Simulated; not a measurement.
# C4Br2O8V: the cost of one run

Computed with an electronic-structure code, Gaussian basis.

Plan: a search for the lowest solution at PBE-D4/def2-SVP; a single point at PBE0-D4/def2-TZVP.

2 further runs of the same task are left out: 2 set aside as unsound or not needed.

## 1. The geometry

The geometry is that of the doublet, from an earlier relaxation (PBE-D4/def2-SVP).

15 atoms, charge -2, spin multiplicity 2.

Atoms are counted from 1 here; the program's logs count them from 0.

Bond lengths: Br1–V15 2.549 Å, Br2–V15 2.549 Å, C3–C4 1.583 Å, C3–O7 1.312 Å, C3–O8 1.224 Å, C4–O9 1.224 Å, C4–O10 1.312 Å, C5–C6 1.583 Å, C5–O11 1.312 Å, C5–O12 1.224 Å, C6–O13 1.224 Å, C6–O14 1.312 Å, O7–V15 1.933 Å, O10–V15 1.930 Å, O11–V15 1.933 Å, O14–V15 1.930 Å. Angles: C4–C3–O7 110.3°, C4–C3–O8 122.5°, O7–C3–O8 127.2°, C3–C4–O9 122.6°, C3–C4–O10 110.3°, O9–C4–O10 127.2°, C6–C5–O11 110.3°, C6–C5–O12 122.5°, O11–C5–O12 127.2°, C5–C6–O13 122.6°, C5–C6–O14 110.3°, O13–C6–O14 127.2°, C3–O7–V15 119.5°, C4–O10–V15 119.6°, C5–O11–V15 119.6°, C6–O14–V15 119.6°, Br1–V15–Br2 180.0°, Br1–V15–O7 90.0° and more.

No spin-orbit coupling is included. The ion is computed in the gas phase, without counter-ions or solvent.

Bonds by kind at the end (by distance):

```csv
bond,count,shortest (Å),longest (Å)
C–O,8,1.224,1.312
O–V,4,1.930,1.933
Br–V,2,2.549,2.549
C–C,2,1.583,1.583
```

## 2. Searching for the lowest solution, PBE-D4/def2-SVP

start.molden holds the orbitals of an earlier run on this state, given as this run's starting guess.

in.yaml reads:

```yaml
crystal:
  periodic: [false, false, false]
  atoms:
    - {symbol: Br, position_ang: [0.001953, 0.005118, 2.549190]}
    - {symbol: Br, position_ang: [-0.003065, -0.004047, -2.548947]}
    - {symbol: C, position_ang: [2.472514, 1.357218, -0.005740]}
    - {symbol: C, position_ang: [1.351744, 2.474494, -0.005782]}
    - {symbol: C, position_ang: [-2.472534, -1.357815, 0.005556]}
    - {symbol: C, position_ang: [-1.351132, -2.474474, 0.005919]}
    - {symbol: O, position_ang: [1.925478, 0.165199, -0.002226]}
    - {symbol: O, position_ang: [3.667084, 1.623291, -0.007966]}
    - {symbol: O, position_ang: [1.613274, 3.669946, -0.008415]}
    - {symbol: O, position_ang: [0.161205, 1.923766, -0.002800]}
    - {symbol: O, position_ang: [-1.926036, -0.165516, 0.002242]}
    - {symbol: O, position_ang: [-3.666976, -1.624378, 0.007136]}
    - {symbol: O, position_ang: [-1.612204, -3.670011, 0.008519]}
    - {symbol: O, position_ang: [-0.160895, -1.923208, 0.003217]}
    - {symbol: V, position_ang: [-0.000429, 0.000427, 0.000094]}
basis:
  gaussian: {orbitals: def2-SVP, initial_orbitals: start.molden}
total_charge: -2
magnetization: {spin_polarized: true, initial_magnetization: 1}
hamiltonian: {xc: pbe, dispersion: d4}
output: {orbitals: {seedname: orbitals}}
```

Run with:

```sh
$ dft run in.yaml --threads 2 --pin off --events-out ev --progress --plain --max-ram 22528MiB --backend cpu
```

**Question.** How long does this run take on 2 threads of AMD EPYC 7R13, shared host, and how much memory does it need?

About 3.3 min, with a peak of 1.5 GiB.
